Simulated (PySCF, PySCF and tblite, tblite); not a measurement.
# C7H6N2: conformers and averaged spectra

Aim: find the conformers of C7H6N2 (`N#CCCC1=C(C#N)C1`), weigh them, and average their properties.

Computed with tblite 0.8.0 (tight binding) and PySCF 2.14.0 (DFT, with response routines of our own); each step states its level. Atoms count from 0 throughout.

## 1. The molecule as given

15 atoms, charge 0, multiplicity 1; geometry from: MMFF94s geometry.

Bonds of the start (Å): C1–C2 1.48, C2–C3 1.54, C2–H10 1.09, C2–H9 1.09, C3–C4 1.48, C3–H11 1.10, C3–H12 1.08, C4–C5 1.32, C4–C8 1.44, C5–C6 1.41, C5–C8 1.44, C6–N7 1.16, C8–H13 1.08, C8–H14 1.09, N0–C1 1.15.

## 2. GFN2-xTB relaxation, conformer 1

What the job is given:

```
{"job": {"xc": "GFN2-xTB", "basis": "xTB", "kind": "relax"}, "charge": 0, "multiplicity": 1}
N     -3.699400    -1.159500     0.331300
C     -2.560800    -1.015000     0.323200
C     -1.089700    -0.831400     0.333400
C     -0.756100     0.668500     0.224600
C      0.677500     1.031500     0.250700
C      1.852000     0.419800     0.289300
C      2.082600    -0.966600     0.286000
N      2.238600    -2.115000     0.282900
C      1.590400     1.281600    -0.838500
H     -0.682800    -1.256600     1.251800
H     -0.672500    -1.373000    -0.520900
H     -1.237800     1.185000     1.071000
H     -1.217800     1.075800    -0.666000
H      1.385000     0.814700    -1.794000
H      2.086500     2.248400    -0.846700
```

On the command line:

```bash
OMP_NUM_THREADS=1 python ens_run.py task.json out
```

This one command runs the whole study; its stages follow in the order run.

Standard output:

```text
step      E/eV     max force
  0    -644.43108    3.844
  1    -644.59718    3.202
  2    -644.74895    2.576
  3    -644.74106    4.514
  4    -644.92292    1.038
  5    -644.97549    0.920
  6    -645.01883    1.151
  7    -645.01947    2.712
  8    -645.06932    0.661
  9    -645.11513    0.930
 10    -645.19051    1.768
 11    -645.23935    1.419
 12    -645.28150    0.885
 13    -645.32319    1.100
 14    -645.36546    1.572
 15    -645.40537    1.167
 16    -645.43162    0.393
 17    -645.45209    0.602
 18    -645.45924    1.522
 19    -645.47218    1.002
 20    -645.48502    0.345
 21    -645.49244    0.206
 22    -645.50307    0.526
 23    -645.50723    0.441
 24    -645.51289    0.251
 25    -645.51963    0.270
 26    -645.52433    0.322
 27    -645.52837    0.195
 28    -645.53218    0.176
 29    -645.53707    0.258
 30    -645.54268    0.358
 31    -645.54750    0.272
 32    -645.55074    0.141
 33    -645.55333    0.124
 34    -645.55613    0.173
 35    -645.55954    0.201
 36    -645.56392    0.216
 37    -645.56933    0.233
 38    -645.57513    0.187
 39    -645.58038    0.174
 40    -645.58485    0.234
 41    -645.58922    0.228
 42    -645.59387    0.165
 43    -645.59792    0.219
 44    -645.60088    0.158
 45    -645.60294    0.145
 46    -645.60461    0.184
 47    -645.60636    0.231
 48    -645.60808    0.192
 49    -645.60946    0.212
 50    -645.61087    0.091
 51    -645.61207    0.134
 52    -645.61290    0.089
 53    -645.61350    0.147
 54    -645.61398    0.053
 55    -645.61435    0.047
 56    -645.61464    0.071
 57    -645.61494    0.080
 58    -645.61518    0.046
 59    -645.61541    0.066
 60    -645.61565    0.050
 61    -645.61591    0.053
 62    -645.61612    0.053
 63    -645.61630    0.047
 64    -645.61650    0.065
 65    -645.61671    0.061
 66    -645.61691    0.058
 67    -645.61712    0.048
 68    -645.61731    0.044
 69    -645.61748    0.062
 70    -645.61763    0.064
 71    -645.61781    0.073
 72    -645.61813    0.062
 73    -645.61846    0.047
 74    -645.61882    0.048
 75    -645.61914    0.044
 76    -645.61944    0.085
 77    -645.61981    0.064
 78    -645.62038    0.058
 79    -645.62102    0.054
 80    -645.62138    0.061
 81    -645.62169    0.039
 82    -645.62169    0.039
 83    -645.62181    0.068
 84    -645.62207    0.104
 85    -645.62228    0.046
 86    -645.62241    0.081
 87    -645.62246    0.124
 88    -645.62260    0.040
 89    -645.62272    0.059
 90    -645.62285    0.062
 91    -645.62301    0.032
 92    -645.62313    0.024
 93    -645.62321    0.028
 94    -645.62330    0.025
 95    -645.62337    0.026
 96    -645.62345    0.023
 97    -645.62352    0.027
 98    -645.62359    0.024
 99    -645.62368    0.032
100    -645.62376    0.028
101    -645.62382    0.022
102    -645.62387    0.020
103    -645.62390    0.013
104    -645.62393    0.014
105    -645.62395    0.012
106    -645.62397    0.016
107    -645.62400    0.014
108    -645.62403    0.017
109    -645.62406    0.016
110    -645.62411    0.021
111    -645.62416    0.025
112    -645.62423    0.021
113    -645.62429    0.020
114    -645.62436    0.022
115    -645.62442    0.021
116    -645.62450    0.026
117    -645.62459    0.027
118    -645.62471    0.027
119    -645.62485    0.032
120    -645.62499    0.032
121    -645.62512    0.026
122    -645.62522    0.021
123    -645.62527    0.021
124    -645.62532    0.017
125    -645.62537    0.017
126    -645.62542    0.017
127    -645.62546    0.014
128    -645.62548    0.012
129    -645.62551    0.014
130    -645.62555    0.014
131    -645.62558    0.015
132    -645.62560    0.014
133    -645.62563    0.012
134    -645.62564    0.013
135    -645.62566    0.008
136    -645.62567    0.006
137    -645.62567    0.006
138    -645.62568    0.009
139    -645.62569    0.011
140    -645.62571    0.012
141    -645.62572    0.012
142    -645.62574    0.013
143    -645.62576    0.014
144    -645.62579    0.019
145    -645.62584    0.021
146    -645.62589    0.020
147    -645.62594    0.032
148    -645.62595    0.081
149    -645.62600    0.020
150    -645.62602    0.029
151    -645.62603    0.053
152    -645.62605    0.016
153    -645.62607    0.015
154    -645.62609    0.023
155    -645.62610    0.014
156    -645.62611    0.011
157    -645.62612    0.010
158    -645.62613    0.014
159    -645.62614    0.015
160    -645.62615    0.011
161    -645.62616    0.006
162    -645.62616    0.006
163    -645.62616    0.008
164    -645.62617    0.009
165    -645.62618    0.006
166    -645.62618    0.006
167    -645.62619    0.009
168    -645.62619    0.011
169    -645.62620    0.010
170    -645.62620    0.006
171    -645.62621    0.003
```

Wall time 0.76 s (1 thread of Arm Neoverse V2, shared host).

The energy fell by 1.195 eV, and the atoms moved 0.59 Å (root mean square).

GFN2-xTB relaxation, conformer 2:

What the job is given:

```
{"job": {"xc": "GFN2-xTB", "basis": "xTB", "kind": "relax"}, "charge": 0, "multiplicity": 1}
N      1.867800     0.658500     2.022000
C      1.691200     0.496000     0.877200
C      1.482200     0.233100    -0.538600
C      0.491500    -0.913000    -0.770000
C     -0.943400    -0.728000    -0.433000
C     -1.783500     0.280500    -0.217500
C     -1.459500     1.654700    -0.195100
N     -1.166500     2.780000    -0.189700
C     -1.620500    -0.718100     0.824700
H      1.132500     1.142000    -1.049900
H      2.430200    -0.035500    -1.000400
H      0.844000    -1.797800    -0.197400
H      0.539700    -1.205800    -1.809700
H     -2.437700    -1.411500     0.946200
H     -1.072500    -0.427100     1.709400
```

Standard output:

```text
step      E/eV     max force
  0    -644.37230    3.765
  1    -644.32072   10.407
  2    -644.62208    3.544
  3    -644.74165    3.767
  4    -644.88052    0.813
  5    -644.94018    1.954
  6    -645.00669    2.398
  7    -645.05835    0.602
  8    -645.08989    0.661
  9    -645.13864    1.161
 10    -645.19867    1.470
 11    -645.25495    1.358
 12    -645.30332    0.828
 13    -645.34824    0.580
 14    -645.39138    0.757
 15    -645.42345    0.534
 16    -645.43578    0.752
 17    -645.44975    0.647
 18    -645.46097    0.432
 19    -645.47517    0.407
 20    -645.47963    0.285
 21    -645.48820    0.231
 22    -645.49545    0.260
 23    -645.50321    0.225
 24    -645.51047    0.283
 25    -645.51630    0.226
 26    -645.52084    0.281
 27    -645.52516    0.230
 28    -645.53011    0.248
 29    -645.53566    0.168
 30    -645.54217    0.275
 31    -645.54469    0.219
 32    -645.54843    0.140
 33    -645.55158    0.131
 34    -645.55612    0.262
 35    -645.56163    0.342
 36    -645.56775    0.297
 37    -645.57278    0.171
 38    -645.57651    0.122
 39    -645.57953    0.128
 40    -645.58224    0.142
 41    -645.58454    0.104
 42    -645.58637    0.100
 43    -645.58798    0.111
 44    -645.58954    0.140
 45    -645.59095    0.131
 46    -645.59213    0.144
 47    -645.59311    0.153
 48    -645.59390    0.218
 49    -645.59456    0.127
 50    -645.59511    0.076
 51    -645.59554    0.046
 52    -645.59587    0.042
 53    -645.59613    0.043
 54    -645.59635    0.040
 55    -645.59654    0.038
 56    -645.59654    0.038
 57    -645.59658    0.086
 58    -645.59672    0.030
 59    -645.59685    0.062
 60    -645.59688    0.145
 61    -645.59703    0.039
 62    -645.59714    0.043
 63    -645.59729    0.091
 64    -645.59748    0.091
 65    -645.59776    0.043
 66    -645.59793    0.041
 67    -645.59810    0.046
 68    -645.59826    0.050
 69    -645.59843    0.035
 70    -645.59857    0.031
 71    -645.59869    0.029
 72    -645.59884    0.044
 73    -645.59904    0.046
 74    -645.59927    0.042
 75    -645.59947    0.040
 76    -645.59964    0.037
 77    -645.59980    0.042
 78    -645.59996    0.034
 79    -645.60009    0.027
 80    -645.60021    0.030
 81    -645.60038    0.042
 82    -645.60066    0.065
 83    -645.60108    0.076
 84    -645.60151    0.057
 85    -645.60182    0.037
 86    -645.60200    0.035
 87    -645.60218    0.051
 88    -645.60239    0.050
 89    -645.60258    0.043
 90    -645.60273    0.044
 91    -645.60291    0.039
 92    -645.60314    0.053
 93    -645.60341    0.048
 94    -645.60366    0.044
 95    -645.60388    0.039
 96    -645.60412    0.043
 97    -645.60441    0.055
 98    -645.60466    0.044
 99    -645.60483    0.031
100    -645.60493    0.024
101    -645.60501    0.032
102    -645.60507    0.046
103    -645.60512    0.023
104    -645.60516    0.014
105    -645.60518    0.016
106    -645.60523    0.023
107    -645.60528    0.024
108    -645.60533    0.020
109    -645.60539    0.022
110    -645.60546    0.026
111    -645.60555    0.027
112    -645.60565    0.026
113    -645.60574    0.028
114    -645.60582    0.022
115    -645.60590    0.026
116    -645.60597    0.026
117    -645.60604    0.026
118    -645.60611    0.029
119    -645.60620    0.038
120    -645.60633    0.055
121    -645.60649    0.068
122    -645.60661    0.174
123    -645.60685    0.043
124    -645.60702    0.054
125    -645.60722    0.049
126    -645.60729    0.076
127    -645.60740    0.067
128    -645.60761    0.057
129    -645.60789    0.112
130    -645.60839    0.094
131    -645.60878    0.128
132    -645.60930    0.066
133    -645.60963    0.069
134    -645.61013    0.057
135    -645.61057    0.054
136    -645.61085    0.080
137    -645.61102    0.066
138    -645.61120    0.042
139    -645.61139    0.043
140    -645.61150    0.030
141    -645.61160    0.026
142    -645.61165    0.022
143    -645.61170    0.021
144    -645.61175    0.020
145    -645.61181    0.019
146    -645.61186    0.016
147    -645.61191    0.016
148    -645.61195    0.016
149    -645.61200    0.019
150    -645.61207    0.027
151    -645.61215    0.024
152    -645.61224    0.036
153    -645.61231    0.042
154    -645.61238    0.020
155    -645.61244    0.021
156    -645.61249    0.037
157    -645.61257    0.048
158    -645.61266    0.052
159    -645.61277    0.045
160    -645.61286    0.025
161    -645.61295    0.022
162    -645.61303    0.040
163    -645.61311    0.027
164    -645.61316    0.025
165    -645.61319    0.018
166    -645.61321    0.022
167    -645.61324    0.016
168    -645.61324    0.009
169    -645.61325    0.004
```

Run time: 0.77 s. Hardware: 1 thread of Arm Neoverse V2, shared host.

Gain 1.241 eV; displacement 0.62 Å root mean square.

GFN2-xTB relaxation, conformer 3:

What the job is given:

```
{"job": {"xc": "GFN2-xTB", "basis": "xTB", "kind": "relax"}, "charge": 0, "multiplicity": 1}
N     -3.568300    -0.172100    -0.313400
C     -2.597300     0.431800    -0.467600
C     -1.337200     1.182100    -0.631900
C     -0.238000     0.690100     0.282200
C      0.236000    -0.676900    -0.079200
C      1.444700    -1.114500    -0.427300
C      2.618400    -0.319700    -0.474200
N      3.572400     0.349000    -0.494900
C      0.826500    -1.701200     0.739300
H     -1.027100     1.135000    -1.677300
H     -1.543200     2.240000    -0.414500
H     -0.601100     0.662000     1.329100
H      0.584400     1.403600     0.269800
H      1.198700    -1.411400     1.708300
H      0.426800    -2.689800     0.629700
```

Standard output:

```text
step      E/eV     max force
  0    -644.18106    4.110
  1    -644.33066    3.197
  2    -644.44813    3.608
  3    -644.54368    3.421
  4    -644.64579    0.748
  5    -644.70099    0.880
  6    -644.71559    2.847
  7    -644.78449    0.755
  8    -644.81063    0.558
  9    -644.88024    1.065
 10    -644.94022    1.451
 11    -645.00742    1.214
 12    -645.06414    0.692
 13    -645.12351    0.844
 14    -645.16778    0.890
 15    -645.21005    0.619
 16    -645.24674    0.806
 17    -645.24897    2.524
 18    -645.29276    0.491
 19    -645.31131    0.388
 20    -645.34606    0.432
 21    -645.36320    0.458
 22    -645.38802    0.507
 23    -645.41214    0.345
 24    -645.43347    0.744
 25    -645.45173    0.725
 26    -645.46263    0.292
 27    -645.47125    0.194
 28    -645.48037    0.295
 29    -645.49007    0.316
 30    -645.49945    0.274
 31    -645.50625    0.182
 32    -645.51088    0.185
 33    -645.51457    0.195
 34    -645.51861    0.184
 35    -645.52327    0.162
 36    -645.52852    0.206
 37    -645.53356    0.185
 38    -645.53756    0.139
 39    -645.54060    0.134
 40    -645.54302    0.118
 41    -645.54494    0.096
 42    -645.54628    0.067
 43    -645.54716    0.080
 44    -645.54791    0.092
 45    -645.54876    0.082
 46    -645.54984    0.081
 47    -645.55113    0.103
 48    -645.55226    0.103
 49    -645.55300    0.072
 50    -645.55353    0.077
 51    -645.55417    0.078
 52    -645.55509    0.104
 53    -645.55626    0.113
 54    -645.55753    0.108
 55    -645.55885    0.081
 56    -645.56038    0.096
 57    -645.56229    0.136
 58    -645.56433    0.153
 59    -645.56605    0.118
 60    -645.56749    0.098
 61    -645.56858    0.218
 62    -645.56952    0.112
 63    -645.57035    0.087
 64    -645.57125    0.091
 65    -645.57174    0.090
 66    -645.57301    0.084
 67    -645.57408    0.108
 68    -645.57507    0.091
 69    -645.57600    0.154
 70    -645.57717    0.090
 71    -645.57865    0.141
 72    -645.57939    0.094
 73    -645.57984    0.052
 74    -645.58018    0.049
 75    -645.58062    0.045
 76    -645.58101    0.070
 77    -645.58138    0.074
 78    -645.58172    0.047
 79    -645.58209    0.055
 80    -645.58259    0.078
 81    -645.58323    0.104
 82    -645.58413    0.098
 83    -645.58506    0.105
 84    -645.58572    0.063
 85    -645.58621    0.215
 86    -645.58665    0.102
 87    -645.58722    0.071
 88    -645.58745    0.152
 89    -645.58765    0.083
 90    -645.58782    0.043
 91    -645.58797    0.039
 92    -645.58797    0.039
 93    -645.58800    0.076
 94    -645.58810    0.034
 95    -645.58823    0.035
 96    -645.58831    0.111
 97    -645.58840    0.070
 98    -645.58849    0.047
 99    -645.58859    0.030
100    -645.58867    0.032
101    -645.58874    0.020
102    -645.58877    0.013
103    -645.58879    0.012
104    -645.58880    0.012
105    -645.58882    0.009
106    -645.58883    0.008
107    -645.58883    0.006
108    -645.58884    0.008
109    -645.58884    0.009
110    -645.58885    0.006
111    -645.58885    0.006
112    -645.58886    0.007
113    -645.58887    0.008
114    -645.58888    0.009
115    -645.58888    0.007
116    -645.58889    0.007
117    -645.58889    0.006
118    -645.58890    0.005
119    -645.58890    0.007
120    -645.58891    0.005
121    -645.58891    0.005
122    -645.58892    0.006
123    -645.58892    0.005
124    -645.58892    0.005
125    -645.58893    0.005
126    -645.58893    0.005
127    -645.58893    0.005
128    -645.58894    0.006
129    -645.58894    0.005
130    -645.58895    0.004
131    -645.58895    0.004
132    -645.58895    0.005
133    -645.58896    0.006
134    -645.58896    0.005
135    -645.58896    0.005
136    -645.58896    0.004
137    -645.58897    0.004
```

It took 0.64 s on 1 thread of Arm Neoverse V2, shared host.

Gain 1.408 eV; displacement 0.66 Å root mean square.

(Continued in part 2 of 4.)
